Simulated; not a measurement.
# ClF3H2OW: molecular dynamics, part 2 of 2

Purpose: to follow the molecule's vibrations and see whether its bonds hold. The start is relaxed first. Runs: 150 steps of 1 fs under a Nosé-Hoover thermostat at 1500 K; 150 steps of 1 fs at constant energy, with velocities drawn for 200 K.

RKS r2SCAN/def2-SVP.

### Step 7. Frames from the trajectory

Extended XYZ, with forces in eV/Å:

```xyz
8
time_fs=19.0 T=886 dE=0.7149
W    -0.021    0.141    0.013    4.156    6.244    0.778
O     0.197   -0.540    1.752   -1.337   -1.601    0.867
H    -0.492   -1.173    2.155    1.414    1.383   -0.761
F     1.793    0.716    0.385   -1.301   -1.084   -0.251
F    -0.126    1.912   -0.752   -0.464   -0.858    0.246
F    -1.723    0.613    0.507   -0.909    0.106    0.153
H    -0.775   -1.202    0.015   -1.492   -3.454   -0.792
Cl    0.582   -0.524   -2.057   -0.066   -0.735   -0.241
8
time_fs=38.0 T=877 dE=1.4889
W    -0.002    0.130    0.025   -2.492    4.213    2.068
O     0.273   -0.553    1.763   -1.584   -2.360    0.800
H    -0.200   -1.352    2.180    0.923    1.644   -0.845
F     1.582    0.846    0.421    3.962   -0.319    0.828
F     0.015    1.815   -0.719   -1.254    1.897   -1.658
F    -1.780    0.702    0.390    1.030   -1.204   -0.036
H    -0.447   -1.266   -0.419   -1.466   -3.959    0.267
Cl    0.499   -0.518   -2.088    0.881    0.089   -1.425
8
time_fs=56.0 T=1520 dE=2.4233
W    -0.013    0.131    0.066    5.531    5.240   -1.932
O     0.292   -0.640    1.777    0.028   -0.476    2.088
H     0.108   -1.582    2.044    0.280    1.457    0.074
F     1.718    0.918    0.582   -1.893   -1.492   -0.706
F     0.018    1.881   -0.877   -0.293   -1.214    0.320
F    -1.712    0.645    0.202   -1.984   -0.260    0.968
H    -0.349   -1.357    0.553   -1.353   -2.923   -2.930
Cl    0.421   -0.517   -2.230   -0.316   -0.334    2.118
8
time_fs=75.0 T=1816 dE=3.0802
W     0.034    0.169    0.101   -1.079    4.813    0.177
O     0.230   -0.663    1.829   -1.539    3.878   -3.276
H     0.294   -1.497    2.160    0.188   -4.091    1.853
F     1.717    0.787    0.708    0.289   -0.272   -1.433
F    -0.038    1.787   -1.037    0.350   -0.795    1.793
F    -1.826    0.476    0.060    1.116   -0.378    0.907
H    -0.433   -0.933   -0.941   -0.555   -3.650    0.713
Cl    0.299   -0.510   -2.305    1.229    0.494   -0.734
8
time_fs=94.0 T=1934 dE=2.0830
W     0.067    0.215    0.104   -1.407   -4.069   -1.677
O    -0.051   -0.665    1.719   -1.682    2.651    1.089
H    -0.045   -1.280    2.408    0.190   -1.694    1.589
F     1.732    0.650    0.651    1.412    1.291    0.199
F    -0.046    1.646   -0.974    0.290    3.559   -0.764
F    -1.824    0.266    0.072    0.798   -0.348    0.294
H     0.696   -1.321    0.462    0.383   -0.837   -2.516
Cl    0.225   -0.478   -2.328    0.015   -0.553    1.786
8
time_fs=112.0 T=1103 dE=1.2513
W     0.078    0.191    0.082    0.780    2.745   -0.482
O    -0.367   -0.552    1.810    1.747   -0.539   -0.334
H     0.048   -1.230    2.396   -0.166    0.815   -0.506
F     1.855    0.718    0.612   -1.964   -0.440   -0.232
F    -0.012    1.864   -0.922    0.146   -1.049    1.548
F    -1.750    0.105    0.102   -0.927    0.308   -0.958
H     0.800   -1.086   -0.499    0.854   -2.146    0.915
Cl    0.179   -0.478   -2.246   -0.470    0.306    0.049
8
time_fs=131.0 T=657 dE=0.8602
W     0.096    0.175    0.054   -4.352    1.124   -0.539
O    -0.366   -0.430    1.783    2.229    0.043    2.131
H     0.405   -0.763    2.367   -1.726    0.629   -1.060
F     1.738    0.734    0.581    1.331    0.149    0.860
F     0.026    1.908   -0.719    0.211    0.330   -0.035
F    -1.771    0.060    0.011    0.344    0.360   -0.383
H     0.587   -1.323    0.404    1.631   -2.076   -1.232
Cl    0.135   -0.468   -2.158    0.332   -0.560    0.257
8
time_fs=150.0 T=615 dE=0.6453
W     0.076    0.154    0.026    0.290    3.452    1.861
O    -0.208   -0.276    1.834    0.565   -0.878    0.633
H     0.421   -0.419    2.590   -0.655    0.244   -1.034
F     1.767    0.767    0.661   -0.232   -0.004   -0.009
F     0.070    1.931   -0.523   -0.034    0.171   -0.164
F    -1.771    0.078   -0.114   -0.676   -0.489    0.213
H     1.155   -0.948   -0.312    1.119   -2.056    0.712
Cl    0.116   -0.491   -2.106   -0.378   -0.441   -2.210
```

Reading of run 1. Against a set 1500 K the second half averages 1495 K, going from 1816 to 615 K over that half. The conserved energy strays from its start by at most 8.88 meV/atom, 6.1 % of the mean kinetic energy, which is poor: the step of 1 fs is too long for the fastest motion. The bonding pattern survives the run.

### Step 8. Run 2

150 steps of 1 fs at constant energy, with velocities drawn for 200 K, from the relaxed start.

The input, input.yaml:

```yaml
crystal:
  periodic: [false, false, false]
  atoms:
    - { symbol: W, position_ang: [-0.009976, 0.187521, 0.012009] }
    - { symbol: O, position_ang: [0.146121, -0.567995, 1.734341] }
    - { symbol: H, position_ang: [-0.665781, -0.805828, 2.210424] }
    - { symbol: F, position_ang: [1.802455, 0.479986, 0.330595] }
    - { symbol: F, position_ang: [-0.293704, 1.875286, -0.743502] }
    - { symbol: F, position_ang: [-1.761504, 0.534316, 0.604016] }
    - { symbol: H, position_ang: [-0.783644, -1.284153, -0.253628] }
    - { symbol: Cl, position_ang: [0.656533, -0.570533, -2.067156] }
basis:
  gaussian: { orbitals: def2-SVP }
hamiltonian:
  xc: r2scan
md:
  timestep: 1.0
  n_steps: 150
  ensemble: nve
  temperature: 200.0
  initial_velocities: maxwell_boltzmann
  seed: 318920
```

Launch:

```console
> dft run input.yaml --threads 4 --pin off --max-ram 5120MiB --backend cpu --events-out ev --progress --plain --runs-dir out
```

Output, cut to the lines that bear on the results:

```text
Warning: RAYON_NUM_THREADS=4 ignored (pool sized by the plan → 4); use --threads N
[...]
Functional definition: r2SCAN
[...]
1205 factors; their error is unknown
[...]
mean field -24568.08665798 eV, -902.8605318335 hartree, gradient 2.6e-5 eV, S^2 0.000000; 0 other end points of the search recorded, 0 dependent functions left out
[...]
reference -24568.08668271 eV, -902.8605327422 hartree; 34, 34 occupied and 82, 82 virtual orbitals, 1205 factors
md step     0: t =     0.00 fs  T =   200.0 K  F+E_penalty+E_count = -24568.08665798 eV  E_kin = 0.155112 eV  conserved = -24567.93154598 eV  (36 SCF iters)
[...]
md step    19: t =    19.00 fs  T =    87.5 K  F+E_penalty+E_count = -24567.99821643 eV  E_kin = 0.067898 eV  conserved = -24567.93031842 eV  (34 SCF iters)
[...]
md step    38: t =    38.00 fs  T =    78.5 K  F+E_penalty+E_count = -24567.99176669 eV  E_kin = 0.060874 eV  conserved = -24567.93089230 eV  (34 SCF iters)
[...]
md step    57: t =    57.00 fs  T =   112.2 K  F+E_penalty+E_count = -24568.01793115 eV  E_kin = 0.086989 eV  conserved = -24567.93094182 eV  (34 SCF iters)
[...]
md step    74: t =    74.00 fs  T =   107.9 K  F+E_penalty+E_count = -24568.01420157 eV  E_kin = 0.083683 eV  conserved = -24567.93051832 eV  (35 SCF iters)
md step    75: t =    75.00 fs  T =   103.8 K  F+E_penalty+E_count = -24568.01058782 eV  E_kin = 0.080491 eV  conserved = -24567.93009638 eV  (33 SCF iters)
```

### Step 9. The output, continued: dynamics from the start

The log, continued, cut to the lines that bear on the results:

```text
md step    76: t =    76.00 fs  T =   111.1 K  F+E_penalty+E_count = -24568.01664537 eV  E_kin = 0.086166 eV  conserved = -24567.93047945 eV  (33 SCF iters)
[...]
md step    94: t =    94.00 fs  T =   115.5 K  F+E_penalty+E_count = -24568.02104997 eV  E_kin = 0.089571 eV  conserved = -24567.93147854 eV  (35 SCF iters)
[...]
md step   112: t =   112.00 fs  T =   115.4 K  F+E_penalty+E_count = -24568.02045676 eV  E_kin = 0.089485 eV  conserved = -24567.93097162 eV  (35 SCF iters)
[...]
md step   130: t =   130.00 fs  T =   117.1 K  F+E_penalty+E_count = -24568.02110029 eV  E_kin = 0.090808 eV  conserved = -24567.93029261 eV  (34 SCF iters)
[...]
md step   148: t =   148.00 fs  T =    53.1 K  F+E_penalty+E_count = -24567.97173298 eV  E_kin = 0.041219 eV  conserved = -24567.93051424 eV  (33 SCF iters)
[...]
md step   150: t =   150.00 fs  T =    68.2 K  F+E_penalty+E_count = -24567.98423931 eV  E_kin = 0.052926 eV  conserved = -24567.93131319 eV  (37 SCF iters)
Total energy: -24567.98426395 eV, -902.8567689222 hartree
Atom 0 at    -0.007806     0.184423    -0.005005 Å, force    -0.424440    -0.102093     0.637054 eV/Å
Atom 1 at     0.111297    -0.477469     1.716806 Å, force     0.313690    -0.522960     1.133725 eV/Å
Atom 2 at    -0.703695    -0.548125     2.242308 Å, force     0.032612    -0.091163    -0.099573 eV/Å
Atom 3 at     1.806686     0.460174     0.332607 Å, force     0.073074    -0.063363    -0.144865 eV/Å
Atom 4 at    -0.293166     1.881862    -0.642586 Å, force    -0.276506     0.809560    -0.571064 eV/Å
Atom 5 at    -1.777162     0.506453     0.654914 Å, force     0.317336     0.038497    -0.529402 eV/Å
Atom 6 at    -0.776717    -1.287785    -0.264415 Å, force    -0.180748    -0.024835    -0.013958 eV/Å
Atom 7 at     0.667713    -0.580520    -2.054045 Å, force     0.144983    -0.043641    -0.411919 eV/Å
Dipole moment:    -0.207099    -0.222041     0.282820 e Å
```

It took 9.2 min on 4 threads of Arm Neoverse V1, shared host; peak memory 0.2 GiB.

### Step 10. What the atoms did

The trajectory, every 6 steps (energies from step 0):

```tsv
time (fs)	T (K)	potential energy change (meV/atom)	total energy change (meV/atom)
0.0	200	0.0	0.00
6.0	122	7.7	0.14
12.0	70	12.8	0.16
18.0	97	10.1	0.09
24.0	99	9.9	0.08
30.0	83	11.4	0.05
36.0	60	13.8	0.17
42.0	77	12.0	0.11
48.0	116	8.2	0.04
54.0	111	8.7	0.11
60.0	95	10.3	0.12
66.0	88	11.0	0.16
72.0	120	7.8	0.05
78.0	130	6.8	0.04
84.0	88	11.1	0.16
90.0	83	11.4	0.13
96.0	101	9.7	0.10
102.0	98	9.9	0.05
108.0	92	10.5	0.10
114.0	100	9.9	0.16
120.0	97	10.0	0.06
126.0	111	8.7	0.08
132.0	147	5.2	0.08
138.0	122	7.7	0.13
144.0	62	13.5	0.16
150.0	68	12.8	0.03
```

time (fs), T (K) and a bar:
```
      0.0        200 ##############################
      7.0        116 ###########
     13.0         77 ##
     20.0         85 ####
     26.0         82 ###
     33.0         78 ##
     39.0         88 #####
     46.0        102 ########
     52.0         99 #######
     59.0         93 ######
     65.0        101 #######
     72.0        120 ############
     78.0        130 ##############
     85.0         97 #######
     91.0         82 ###
     98.0         83 ###
    104.0         87 ####
    111.0        122 ############
    117.0        114 ##########
    124.0         93 ######
    130.0        117 ###########
    137.0        132 ###############
    143.0         82 ###
    150.0         68
```

Maxima of the velocity power spectrum (cm⁻¹, relative height; resolution about 440 cm⁻¹): 280 (100), 670 (85), 2110 (40).

### Step 11. Frames from the trajectory

Extended XYZ, with forces in eV/Å:

```xyz
8
time_fs=19.0 T=88 dE=0.0884
W    -0.008    0.176    0.012   -0.128   -0.194   -0.605
O     0.156   -0.556    1.742   -0.630   -0.114    0.436
H    -0.647   -0.720    2.284    0.422   -0.007   -0.389
F     1.766    0.529    0.399    0.451   -0.010   -0.344
F    -0.301    1.881   -0.737    0.266   -0.349   -0.045
F    -1.722    0.583    0.599   -0.618   -0.228    0.265
H    -0.760   -1.358   -0.285    0.186    0.662    0.283
Cl    0.644   -0.574   -2.107    0.052    0.241    0.400
8
time_fs=38.0 T=78 dE=0.0949
W    -0.005    0.173    0.007   -0.400   -0.096    0.941
O     0.132   -0.548    1.762   -0.241   -0.140   -0.305
H    -0.691   -0.898    2.156    0.271    0.175   -0.074
F     1.791    0.565    0.410   -0.550   -0.366   -0.378
F    -0.274    1.847   -0.746   -0.068    0.392   -0.216
F    -1.760    0.593    0.627    0.691   -0.342   -0.364
H    -0.835   -1.328   -0.177    0.357    0.400   -0.134
Cl    0.632   -0.561   -2.107   -0.060   -0.022    0.531
8
time_fs=56.0 T=122 dE=0.0606
W    -0.004    0.177    0.014   -0.390    0.592   -0.515
O     0.108   -0.562    1.726    0.344   -0.422    0.494
H    -0.684   -0.913    2.159   -0.048    0.024    0.064
F     1.764    0.548    0.364    0.712   -0.052    0.103
F    -0.255    1.859   -0.785   -0.128   -0.025    0.112
F    -1.726    0.550    0.608   -0.616    0.117   -0.099
H    -0.721   -1.311   -0.288   -0.158   -0.108    0.231
Cl    0.620   -0.549   -2.070    0.284   -0.126   -0.390
8
time_fs=75.0 T=104 dE=0.0761
W    -0.008    0.187    0.018    0.709    0.760    0.638
O     0.138   -0.625    1.750    0.557    0.730   -0.864
H    -0.666   -0.824    2.233   -0.493   -0.201    0.266
F     1.811    0.512    0.326   -0.307   -0.165    0.107
F    -0.259    1.868   -0.807   -0.151   -0.311    0.354
F    -1.765    0.521    0.569   -0.052    0.185    0.076
H    -0.745   -1.259   -0.180   -0.320   -0.755   -0.374
Cl    0.626   -0.549   -2.054    0.057   -0.242   -0.202
8
time_fs=94.0 T=115 dE=0.0656
W    -0.009    0.197    0.026   -0.216   -0.459   -0.835
O     0.178   -0.598    1.704   -0.173   -0.116    0.449
H    -0.597   -0.899    2.200   -0.119   -0.025    0.126
F     1.824    0.457    0.305   -0.143    0.131    0.012
F    -0.284    1.843   -0.772   -0.082    0.696   -0.059
F    -1.813    0.520    0.543    0.690   -0.091    0.144
H    -0.783   -1.242   -0.318   -0.059   -0.146    0.177
Cl    0.646   -0.567   -2.064    0.101    0.011   -0.014
8
time_fs=112.0 T=115 dE=0.0662
W    -0.013    0.197    0.022    0.208   -1.026   -0.808
O     0.172   -0.575    1.730   -0.202    0.032    0.245
H    -0.571   -0.934    2.249    0.110    0.174   -0.209
F     1.811    0.424    0.291    0.139    0.336    0.177
F    -0.316    1.898   -0.735    0.238   -0.286    0.082
F    -1.772    0.514    0.545   -0.396    0.020    0.335
H    -0.749   -1.339   -0.204    0.179    0.565   -0.066
Cl    0.669   -0.584   -2.072   -0.276    0.186    0.245
8
time_fs=131.0 T=129 dE=0.0562
W    -0.011    0.191    0.006   -0.371   -0.409    0.240
O     0.151   -0.537    1.770   -0.654    0.080   -0.520
H    -0.723   -0.732    2.180    0.579    0.108   -0.170
F     1.815    0.438    0.303   -0.133    0.024    0.106
F    -0.316    1.917   -0.685    0.197   -0.529    0.079
F    -1.772    0.507    0.599    0.021    0.053    0.032
H    -0.846   -1.294   -0.297    0.429    0.551    0.232
Cl    0.673   -0.587   -2.062   -0.069    0.122    0.001
8
time_fs=150.0 T=68 dE=0.1024
W    -0.008    0.184   -0.005   -0.424   -0.102    0.637
O     0.111   -0.477    1.717    0.314   -0.523    1.134
H    -0.704   -0.548    2.242    0.033   -0.091   -0.100
F     1.807    0.460    0.333    0.073   -0.063   -0.145
F    -0.293    1.882   -0.643   -0.277    0.810   -0.571
F    -1.777    0.506    0.655    0.317    0.038   -0.529
H    -0.777   -1.288   -0.264   -0.181   -0.025   -0.014
Cl    0.668   -0.581   -2.054    0.145   -0.044   -0.412
```

On run 2: The temperature starts at 200 K and averages 101 K in the second half, where it ranges from 46 to 166 K. About half is expected from a start at a minimum: kinetic energy passes into potential energy until both shares match. The total energy strays from its start by at most 0.20 meV/atom, 2.1 % of the mean kinetic energy, fair for a step of 1 fs. The bonding pattern survives the run.

### Step 12. Summary of results

This closing draws on all 2 parts.

```
                                     quantity                                     value
                      relaxation of the start                  24 moves, 0.781 eV lower
                                run 1: length                         150 steps of 1 fs
      run 1: temperature, first and last step                            1500 and 615 K
              run 1: temperature, second half           mean 1495 K, from 525 to 3111 K
         run 1: potential energy, second half  +166 meV/atom from this run's first step
run 1: largest change of the conserved energy                             8.88 meV/atom
                run 1: bonds formed or broken                                         0
                                run 2: length                         150 steps of 1 fs
      run 2: temperature, first and last step                              200 and 68 K
              run 2: temperature, second half              mean 101 K, from 46 to 166 K
         run 2: potential energy, second half   +10 meV/atom from this run's first step
    run 2: largest change of the total energy                             0.20 meV/atom
                run 2: bonds formed or broken                                         0
```

**Reading.** Mean temperatures of the second halves: 1495 K, 101 K. No bond formed or broke in any run. Averages from a run of 150 fs with 8 atoms are rough. The nuclei move classically, without zero-point motion, which matters most for hydrogen.
